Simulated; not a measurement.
**SnHg2Cl6 (element-swapped structure): how the settings move a single-point run**

Program: an electronic-structure code. Level of theory: reference: DFT r2SCAN, plane waves, PAW, scalar-relativistic, no spin polarisation. These are calculated values, not measurements.

## Step 1: The structure to begin with

Symmetry: Fm-3m, No. 225, cubic system. Conventional cell: a = 9.687 Å, b = 9.687 Å, c = 9.687 Å, α = 90.00°, β = 90.00°, γ = 90.00°. Sn (site symmetry m-3m) has 6 Cl at 2.37 Å as nearest neighbours. Around Hg (site symmetry -43m) lie 12 Cl at 3.43 Å. Cl (site symmetry 4mm) is surrounded by 1 Sn at 2.37 Å and 4 Hg at 3.43 Å.

Coordinates:

```xyz
9
Lattice="0.0000 4.8434 4.8434 4.8434 0.0000 4.8434 4.8434 4.8434 0.0000" Properties=species:S:1:pos:R:3 pbc="T T T"
Sn    0.0000    0.0000    0.0000
Hg    2.4217    2.4217    2.4217
Hg    7.2651    7.2651    7.2651
Cl    2.3733    4.8434    4.8434
Cl    4.8434    2.3733    4.8434
Cl    7.3136    4.8434    4.8434
Cl    4.8434    7.3136    4.8434
Cl    4.8434    4.8434    2.3733
Cl    4.8434    4.8434    7.3136
```

## Step 2: Baseline

File input.yaml:

```yaml
crystal:
  lattice:
    - [0.0, 4.843428, 4.843428]
    - [4.843428, 0.0, 4.843428]
    - [4.843428, 4.843428, 0.0]
  atoms:
    - { symbol: Sn, position: [0.0, 0.0, 0.0] }
    - { symbol: Hg, position: [0.25, 0.25, 0.25] }
    - { symbol: Hg, position: [0.75, 0.75, 0.75] }
    - { symbol: Cl, position: [0.755, 0.245, 0.245] }
    - { symbol: Cl, position: [0.245, 0.755, 0.245] }
    - { symbol: Cl, position: [0.245, 0.755, 0.755] }
    - { symbol: Cl, position: [0.755, 0.245, 0.755] }
    - { symbol: Cl, position: [0.245, 0.245, 0.755] }
    - { symbol: Cl, position: [0.755, 0.755, 0.245] }
  symmetry: { tolerance: 0.0003 }
kpoints:
  mp_grid: { grid: [3, 3, 3], shift: [0, 0, 0] }
magnetization:
  spin_polarized: false
scf:
  occupations: { method: fermi_dirac, width: 0.0798 }
hamiltonian:
  pseudopotentials: { kind: paw }
  xc: r2scan
basis:
  ecutwfc: 500
output:
  forces: true
  stress: true
  eigenvalues: true
```

On the command line:

```console
$ dft run input.yaml --threads 1 --pin off --max-ram 2560MiB --backend cpu --events-out ev --progress --plain --runs-dir out
```

Q: Estimate wall time and peak memory on 1 thread of Intel Xeon 6975P-C (Granite Rapids), shared host.

About 6 s, with a peak of 1 GiB.
